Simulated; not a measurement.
# NaNiO2: the cost of one run

Computed with an electronic-structure code (DFT PBE+U (U_eff = 1 eV on Ni d), plane waves, PAW, unless a step's input says otherwise).

### Step 1. The system as given

The structure is monoclinic, space group C2/m (No. 12). The conventional cell has a = 5.330 Å, b = 2.860 Å, c = 5.590 Å, α = 90.00°, β = 110.50°, γ = 90.00°. Around Na (site symmetry 2/m) lie 6 O at 2.29 to 2.34 Å. Ni (site symmetry 2/m) is surrounded by 6 O at 1.95 to 2.17 Å. O (site symmetry m) has 3 Ni at 1.95 to 2.17 Å and 3 Na at 2.29 to 2.34 Å as nearest neighbours.

Cell or atoms stand a little off a more symmetric structure (R-3m at a tolerance of 0.3 Å), so results at this geometry aren't those of that ideal crystal.

As a file:

```xyz
4
Lattice="2.6650 -1.4300 0.0000 2.6650 1.4300 0.0000 -1.9577 0.0000 5.2360" Properties=species:S:1:pos:R:3 pbc="T T T"
Na    1.6862    0.0000    2.6180
Ni    0.0000    0.0000    0.0000
O    -0.0746    0.0000    4.1626
O     3.4469    0.0000    1.0734
```

An earlier series on this cell reached its lowest free state from «total moment held at first, then free, 1.50 μB per cell», perhaps among other starts.

### Step 2. Spin-orbit coupling, direction held

Input file input.yaml:

```yaml
crystal:
  lattice:
    - [2.6650007, -1.43000038, 0.0]
    - [2.6650007, 1.43000038, 0.0]
    - [-1.95766052, 0.0, 5.23600138]
  atoms:
    - { symbol: Na, position: [0.5, 0.5, 0.5] }
    - { symbol: Ni, position: [0.0, 0.0, 0.0], spin: 3.0, spin_axis: [0.0, 0.0, 1.0] }
    - { symbol: O, position: [0.278, 0.278, 0.795] }
    - { symbol: O, position: [0.722, 0.722, 0.205] }
basis:
  ecutwfc: 420
  ecutrho_ratio: 4
kpoints:
  mp_grid: { grid: [8, 8, 4] }
hamiltonian:
  xc: pbe
  hubbard:
    sites:
      - { site: 1, l: d, u_eff: 1.0, starting_ns: [{ occupation_matrix: s1 }] }
    occupation_matrices:
      s1:
        spinor_matrix:
          - [[0.97, 0.0], [0.0, 0.0], [0.0, 0.0], [0.0, 0.0], [0.0, 0.0], [0.0, 0.0], [0.0, 0.0], [0.0, 0.0], [0.0, 0.0], [0.0, 0.0]]
          - [[0.0, 0.0], [0.97, 0.0], [0.0, 0.0], [0.0, 0.0], [0.0, 0.0], [0.0, 0.0], [0.0, 0.0], [0.0, 0.0], [0.0, 0.0], [0.0, 0.0]]
          - [[0.0, 0.0], [0.0, 0.0], [0.97, 0.0], [0.0, 0.0], [0.0, 0.0], [0.0, 0.0], [0.0, 0.0], [0.0, 0.0], [0.0, 0.0], [0.0, 0.0]]
          - [[0.0, 0.0], [0.0, 0.0], [0.0, 0.0], [0.97, 0.0], [0.0, 0.0], [0.0, 0.0], [0.0, 0.0], [0.0, 0.0], [0.0, 0.0], [0.0, 0.0]]
          - [[0.0, 0.0], [0.0, 0.0], [0.0, 0.0], [0.0, 0.0], [0.97, 0.0], [0.0, 0.0], [0.0, 0.0], [0.0, 0.0], [0.0, 0.0], [0.0, 0.0]]
          - [[0.0, 0.0], [0.0, 0.0], [0.0, 0.0], [0.0, 0.0], [0.0, 0.0], [0.26628, 0.0], [-0.2487, 0.0], [0.0, 0.0], [0.33386, 0.0], [0.0, 0.0]]
          - [[0.0, 0.0], [0.0, 0.0], [0.0, 0.0], [0.0, 0.0], [0.0, 0.0], [-0.2487, 0.0], [0.27114, 0.0], [0.0, 0.0], [-0.33714, 0.0], [0.0, 0.0]]
          - [[0.0, 0.0], [0.0, 0.0], [0.0, 0.0], [0.0, 0.0], [0.0, 0.0], [0.0, 0.0], [0.0, 0.0], [0.35545, 0.0], [0.0, 0.0], [0.45404, 0.0]]
          - [[0.0, 0.0], [0.0, 0.0], [0.0, 0.0], [0.0, 0.0], [0.0, 0.0], [0.33386, 0.0], [-0.33714, 0.0], [0.0, 0.0], [0.47258, 0.0], [0.0, 0.0]]
          - [[0.0, 0.0], [0.0, 0.0], [0.0, 0.0], [0.0, 0.0], [0.0, 0.0], [0.0, 0.0], [0.0, 0.0], [0.45404, 0.0], [0.0, 0.0], [0.63455, 0.0]]
    ns_hold: { iters: 8 }
scf:
  occupations: { method: gaussian, width: 0.05 }
  lower_state_search: "off"
  max_iter: 150
output:
  forces: true
  stress: true
  eigenvalues: true
  populations: true
  hubbard: { sites: [{ site: 1, l: d }] }
magnetization:
  noncollinear: true
  spin_orbit: true
  spin_locking: { lock_directions: true }
```

The typed matrices put 0.97 on the chosen orbitals and 0.02 on the others, and are held for 8 cycles. The lock stays on to the end, so the result is a constrained state. This run includes spin–orbit coupling.

The run is started by

```sh
> dft run input.yaml --threads 2 --pin off --max-ram 3072MiB --backend cpu --events-out ev --progress --plain --runs-dir out
```

Q: Estimate wall time and peak memory on 2 threads of Arm Neoverse N1, shared host.

About 1.7 min, with a peak of 0.77 GiB.
